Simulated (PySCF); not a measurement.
# B2FH3O: electronic excitations at several levels of theory, part 2 of 2

PySCF 2.14.0. Atoms count from 0. Earlier steps stand in the parts before.

## Step 10: Excited states and response: PBE0/def2-TZVPD

The job: settings as JSON, then the geometry in Å.

```
{"job": {"kind": "uv", "xc": "PBE0", "basis": "def2-TZVPD"}, "charge": 0, "multiplicity": 1}
B     -1.243879    -0.519142    -0.036612
O      0.002856    -0.036183     0.008161
B      1.224340     0.500195    -0.008412
F      1.917058     0.546169     1.118433
H     -2.165943     0.236089     0.169253
H     -1.401047    -1.693517    -0.279275
H      1.702078     0.935705    -1.024061
```

Method: TDDFT PBE0/def2-TZVPD, vertical, gas phase, core orbitals frozen in the response.

What it wrote:

```text
coarse grid: 6208 points
cycle   1  E = -226.4529369747  dE =  3.492e-01  |g| = 7.130e-01  |ddm| = 2.711e+00
cycle   2  E = -226.3249480862  dE =  1.280e-01  |g| = 1.128e+00  |ddm| = 9.248e-01
cycle   3  E = -226.5350826290  dE = -2.101e-01  |g| = 7.563e-02  |ddm| = 5.517e-01
cycle   4  E = -226.5356667817  dE = -5.842e-04  |g| = 5.626e-02  |ddm| = 9.196e-02
cycle   5  E = -226.5361351739  dE = -4.684e-04  |g| = 4.137e-03  |ddm| = 3.197e-02
cycle   6  E = -226.5361386311  dE = -3.457e-06  |g| = 1.426e-03  |ddm| = 6.882e-03
final grid: 61344 points
cycle   7  E = -226.5375968252  dE = -9.132e-05  |g| = 7.688e-03  |ddm| = 3.441e-01
cycle   8  E = -226.5375834531  dE =  1.337e-05  |g| = 1.190e-02  |ddm| = 1.732e-02
cycle   9  E = -226.5376058567  dE = -2.240e-05  |g| = 8.404e-04  |ddm| = 6.064e-03
cycle  10  E = -226.5376060102  dE = -1.535e-07  |g| = 1.485e-04  |ddm| = 1.082e-03
cycle  11  E = -226.5376060143  dE = -4.048e-09  |g| = 6.023e-05  |ddm| = 1.831e-04
cycle  12  E = -226.5376060149  dE = -6.542e-10  |g| = 1.572e-05  |ddm| = 5.528e-05
converged SCF energy = -226.5376060149

Static polarisability (au): isotropic 35.008, principal 29.081 29.707 46.237

Singlet excitations
state   eV       nm        f      main configurations
  1   5.9541    208.2   0.00003   H->L 0.99
  2   7.7500    160.0   0.17936   H->L+1 0.98
  3   8.1342    152.4   0.02799   H->L+2 0.96
  4   8.1702    151.8   0.11965   H-1->L 0.98
  5   8.3848    147.9   0.02912   H-1->L+1 0.97
  6   8.7363    141.9   0.03419   H->L+3 0.93
  7   9.3004    133.3   0.00188   H->L+4 0.90
  8   9.3169    133.1   0.07957   H-2->L 0.88
  9   9.4250    131.5   0.00215   H-2->L+1 0.72, H-3->L 0.17
 10   9.4717    130.9   0.00006   H->L+5 0.76, H-3->L 0.13

Triplet excitations (Tamm-Dancoff, eV): 5.3346 6.9201 7.2052 7.4582
```

Run time: 11 s. Hardware: 1 thread of Arm Neoverse V2, shared host; peak memory 0.68 GiB.

Key values: HOMO -8.91 eV, LUMO -1.02 eV; lowest singlet 5.95 eV.

## Step 11: TDDFT and polarisability: PBE0/6-31+G*

The job, as its differences from that of step 10:

```diff
@@ -1,2 +1,2 @@
-{"job": {"kind": "uv", "xc": "PBE0", "basis": "def2-TZVPD"}, "charge": 0, "multiplicity": 1}
+{"job": {"kind": "uv", "xc": "PBE0", "basis": "6-31+G*"}, "charge": 0, "multiplicity": 1}
 B     -1.243879    -0.519142    -0.036612
```

Method: TDDFT PBE0/6-31+G*, vertical, gas phase, core orbitals frozen in the response.

What it wrote:

```text
coarse grid: 6208 points
cycle   1  E = -226.3889241716  dE =  3.474e-01  |g| = 6.352e-01  |ddm| = 2.261e+00
cycle   2  E = -226.2818605705  dE =  1.071e-01  |g| = 9.990e-01  |ddm| = 9.157e-01
cycle   3  E = -226.4609818167  dE = -1.791e-01  |g| = 6.871e-02  |ddm| = 5.885e-01
cycle   4  E = -226.4615654443  dE = -5.836e-04  |g| = 4.457e-02  |ddm| = 6.691e-02
cycle   5  E = -226.4618903180  dE = -3.249e-04  |g| = 3.432e-03  |ddm| = 2.342e-02
cycle   6  E = -226.4618929625  dE = -2.645e-06  |g| = 1.130e-03  |ddm| = 4.049e-03
final grid: 61344 points
cycle   7  E = -226.4488758372  dE = -1.730e-05  |g| = 5.835e-03  |ddm| = 2.082e-02
cycle   8  E = -226.4488675862  dE =  8.251e-06  |g| = 9.061e-03  |ddm| = 8.339e-03
cycle   9  E = -226.4488824306  dE = -1.484e-05  |g| = 6.325e-04  |ddm| = 5.116e-03
cycle  10  E = -226.4488825335  dE = -1.029e-07  |g| = 1.468e-04  |ddm| = 6.666e-04
cycle  11  E = -226.4488825366  dE = -3.059e-09  |g| = 5.368e-05  |ddm| = 1.033e-04
cycle  12  E = -226.4488825370  dE = -4.627e-10  |g| = 9.371e-06  |ddm| = 3.477e-05
converged SCF energy = -226.4488825370

Static polarisability (au): isotropic 31.022, principal 23.919 25.804 43.343

Singlet excitations
state   eV       nm        f      main configurations
  1   6.0174    206.0   0.00003   H->L 0.98
  2   7.7943    159.1   0.17703   H->L+1 0.98
  3   8.2383    150.5   0.11286   H-1->L 0.97
  4   8.2803    149.7   0.02360   H->L+2 0.95
  5   8.4689    146.4   0.02864   H-1->L+1 0.95
  6   8.7938    141.0   0.03641   H->L+3 0.87, H->L+5 0.11
  7   9.0985    136.3   0.00034   H->L+4 0.78, H->L+5 0.13
  8   9.3441    132.7   0.00514   H->L+5 0.67, H->L+4 0.16
  9   9.3593    132.5   0.06982   H-2->L 0.78, H->L+6 0.11
 10   9.4736    130.9   0.00165   H-2->L+1 0.74, H-3->L 0.19

Triplet excitations (Tamm-Dancoff, eV): 5.4662 6.9702 7.2538 7.6552
```

Wall time 3.9 s (1 thread of Arm Neoverse V2, shared host); peak memory 0.4 GiB.

This run: HOMO -8.93 eV, LUMO -1.00 eV; lowest singlet 6.02 eV.

## Step 12: Comparing the runs: electronic excitations

Excitations and ground-state properties, with basis size and wall time:

| run | lowest singlet (eV) | brightest (eV) | f | gap (eV) | α (Å³) | μ (D) | functions | time |
| --- | --- | --- | --- | --- | --- | --- | --- | --- |
| wB97X-D/def2-SVPD | 6.12 | 8.42 | 0.265 | 11.79 | 5.06 | 1.01 | 110 | 11 s |
| LC-wPBE/def2-SVPD | 6.08 | 8.86 | 0.337 | 13.03 | 5.00 | 1.00 | 110 | 15 s |
| PBE0/6-31G* | 6.17 | 8.50 | 0.263 | 8.22 | 4.14 | 0.69 | 62 | 2.9 s |
| PBE0/def2-SVP | 6.01 | 8.30 | 0.200 | 8.02 | 4.29 | 0.81 | 71 | 3.4 s |
| PBE0/def2-TZVP | 5.97 | 7.90 | 0.177 | 7.94 | 4.87 | 0.93 | 142 | 8 s |
| PBE0/aug-cc-pVDZ | 5.92 | 7.67 | 0.174 | 7.83 | 5.19 | 0.94 | 119 | 6.6 s |
| PBE0/aug-cc-pVTZ | 5.95 | 7.69 | 0.170 | 7.86 | 5.20 | 0.95 | 253 | 19 s |
| PBE0/def2-TZVPD | 5.95 | 7.75 | 0.179 | 7.89 | 5.19 | 0.94 | 181 | 11 s |
| PBE0/6-31+G* | 6.02 | 7.79 | 0.177 | 7.93 | 4.60 | 1.01 | 78 | 3.9 s |

## Step 13: Summary of results

What follows sums up all 2 parts.

| quantity | value |
| --- | --- |
| point group | Cs |
| rotational constants (main isotopes) | 42.05, 4.36, 4.10 GHz |
| lowest singlet (wB97X-D/def2-SVPD) | 6.12 eV (203 nm), f = 0.000 |
| brightest single state of those computed | state 2, 8.42 eV, f = 0.265 |
| lowest triplet | 5.63 eV |
| vertical ionisation energy (ΔSCF) | 11.64 eV |
| range of the lowest singlet | 5.92 to 6.17 eV |

Single values in the summary come from the first run of each kind that ended normally (wB97X-D/def2-SVPD), which need not be the best level. Over 14 steps the energy fell by 0.245 eV; of the close pairs, B2–F3 changed most, 1.378 to 1.324 Å. The lowest singlet, at 6.12 eV, is HOMO→LUMO 0.97 and is dark; of the 10 states computed, the strongest absorption comes from state 2 at 8.42 eV. The lowest triplet lies 0.49 eV below the lowest singlet (triplets in Tamm-Dancoff, singlets in full TDDFT). ΔSCF puts the ionisation energy at 11.64 eV, 0.76 eV above −ε(HOMO). The lowest singlet runs from 5.92 eV (PBE0/aug-cc-pVDZ) to 6.17 eV (PBE0/6-31G*), while the orbital gap spans 7.83 to 13.03 eV. The lowest state need not be the same one in every run.
